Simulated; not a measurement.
**CH5InO2 (SMILES [CH3][In]([OH])[OH]) at PBE/def2-SVP (core potential)**

Aim: the energy change on altering one bond length of CH5InO2 at PBE/def2-SVP (core potential), from 2 runs. 

The calculation is run with an electronic-structure code.

57 further runs of the same task are left out: 1 that didn't finish, 56 set aside as unsound or not needed. Runs told in other sessions of the task aren't counted.

## Step 1: The structure to begin with

CH5InO2 has 9 atoms, charge 0, and is taken as a singlet. SMILES: `[CH3][In]([OH])[OH]`. The shape is that of a PBE0-D4/def2-TZVP optimisation. This is one conformer, not always the lowest.

Bond lengths: C1–In2 2.127 Å, In2–O3 1.981 Å, In2–O4 1.993 Å, C1–H5 1.090 Å, C1–H6 1.090 Å, C1–H7 1.089 Å, O3–H8 0.961 Å, O4–H9 0.959 Å. Some angles: C1–In2–O3 124.7°, C1–In2–O4 129.1°, O3–In2–O4 106.2°, In2–C1–H5 109.8°, In2–C1–H6 109.5°, In2–C1–H7 109.4°, In2–O3–H8 111.0°, In2–O4–H9 114.4°, H5–C1–H6 109.0°, H5–C1–H7 109.7°.

## Step 2: A single-point energy at PBE/def2-SVP (core potential)

File job.yaml:

```yaml
crystal:
  periodic: [false, false, false]
  atoms:
    - {symbol: C, position_ang: [-0.086600, 0.920200, -1.366200]}
    - {symbol: In, position_ang: [0.122900, -0.336100, 0.337800]}
    - {symbol: O, position_ang: [1.440800, -1.806000, 0.500900]}
    - {symbol: O, position_ang: [-0.898600, -0.312900, 2.048600]}
    - {symbol: H, position_ang: [-1.126400, 0.929200, -1.692800]}
    - {symbol: H, position_ang: [0.212100, 1.936300, -1.107700]}
    - {symbol: H, position_ang: [0.547500, 0.548900, -2.169800]}
    - {symbol: H, position_ang: [1.365500, -2.243400, 1.353100]}
    - {symbol: H, position_ang: [-1.577100, 0.363700, 2.096100]}
basis:
  gaussian: {orbitals: def2-SVP}
hamiltonian: {xc: {name: PBE}}
accuracy: high
output: {orbitals: {seedname: orbitals}}
```

Started as:

```bash
dft run job.yaml --threads 1 --pin off --max-ram 3480MiB --events-out events.jsonl --progress --plain --runs-dir runs
```

Log:

```text
Warning: RAYON_NUM_THREADS=1 ignored (pool sized by the plan → 1); use --threads N
Functional definition: PBE
  name "PBE"
  parameter kappa = 0.804
  parameter beta = 0.06672455060314922
  exchange = pbe_x(kappa = kappa, mu = beta*pi^2/3)
  correlation = pbe_c(beta = beta)
2222 factors; integrals over basis functions are off by at most 2.0e-8 eV
mean field evaluation 1: about -10356.6792 eV, gradient 9.9e1 eV
mean field evaluation 2: about -10258.8701 eV, gradient 2.1e2 eV
mean field evaluation 4: about -10375.7618 eV, gradient 2.2e1 eV
mean field evaluation 8: about -10376.9350 eV, gradient 1.6e-1 eV
mean field evaluation 16: about -10376.9277 eV, gradient 9.8e-6 eV
mean field -10376.92765648 eV, -381.3450576414 hartree, gradient 5.4e-8 eV, S^2 0.000000; 0 other end points of the search recorded, 0 dependent functions left out
reference -10376.92766130 eV, -381.3450578186 hartree; 24, 24 occupied and 69, 69 virtual orbitals, 2222 factors
Total energy: -10376.92766130 eV, -381.3450578186 hartree
```

Run time: 6 s. Hardware: 1 thread of Arm Neoverse V2, shared host; peak memory 0.26 GiB.

## Step 3: The distorted shape, same level

File input.yaml:

```yaml
crystal:
  periodic: [false, false, false]
  atoms:
    - {symbol: C, position_ang: [-0.325551, 0.107351, -1.572992]}
    - {symbol: In, position_ang: [-0.116051, -1.148949, 0.131008]}
    - {symbol: O, position_ang: [1.201849, -2.618849, 0.294108]}
    - {symbol: O, position_ang: [-1.137551, -1.125749, 1.841808]}
    - {symbol: H, position_ang: [-1.365351, 0.116351, -1.899592]}
    - {symbol: H, position_ang: [0.212100, 1.936300, -1.107700]}
    - {symbol: H, position_ang: [0.308549, -0.263949, -2.376592]}
    - {symbol: H, position_ang: [1.126549, -3.056249, 1.146308]}
    - {symbol: H, position_ang: [-1.816051, -0.449149, 1.889308]}
basis:
  gaussian:
    orbitals: def2-SVP
hamiltonian:
  xc: pbe
accuracy: high
output: {orbitals: {seedname: orbitals}}
```

Started as:

```bash
dft run input.yaml --threads 1 --pin off --max-ram 3480MiB --events-out events.jsonl --progress --plain --runs-dir runs
```

Log, cut to the lines that bear on the results:

```text
Warning: RAYON_NUM_THREADS=1 ignored (pool sized by the plan → 1); use --threads N
[... 6 set-up lines as earlier in the session ...]
2220 factors; integrals over basis functions are off by at most 7.7e-9 eV
mean field evaluation 1: about -10351.0894 eV, gradient 1.0e2 eV
mean field evaluation 2: about -10218.1828 eV, gradient 2.3e2 eV
mean field evaluation 4: about -10369.0583 eV, gradient 3.7e1 eV
mean field evaluation 8: about -10373.7125 eV, gradient 1.1e0 eV
mean field evaluation 16: about -10373.7082 eV, gradient 1.9e-4 eV
mean field -10373.70815618 eV, -381.2267431875 hartree, gradient 6.8e-8 eV, S^2 0.000000; 0 other end points of the search recorded, 0 dependent functions left out
reference -10373.70816105 eV, -381.2267433665 hartree; 24, 24 occupied and 69, 69 virtual orbitals, 2220 factors
Total energy: -10373.70816105 eV, -381.2267433665 hartree
```

Run time: 6 s. Hardware: 1 thread of Arm Neoverse V2, shared host; peak memory 0.25 GiB.

## Step 4: Outcome

Level: PBE/def2-SVP (core potential).

| quantity | value |
| --- | --- |
| first shape: total energy | -381.34506 Eh |
| first shape: HOMO energy | -6.00 eV |
| first shape: LUMO energy | -1.52 eV |
| first shape: HOMO–LUMO gap | 4.47 eV |
| distorted shape: total energy | -381.22674 Eh |
| distorted shape: HOMO energy | -6.11 eV |
| distorted shape: LUMO energy | -3.29 eV |
| distorted shape: HOMO–LUMO gap | 2.81 eV |
| energy change with the C1–H6 bond stretched from 1.090 to 1.962 Å | 3.220 eV |

In words: With the C1–H6 bond stretched from 1.090 to 1.962 Å the energy rises by 3.22 eV (311 kJ/mol). The first shape isn't relaxed at this level, so the change isn't measured from a minimum. A restricted reference can't describe the breaking bond well at this length.
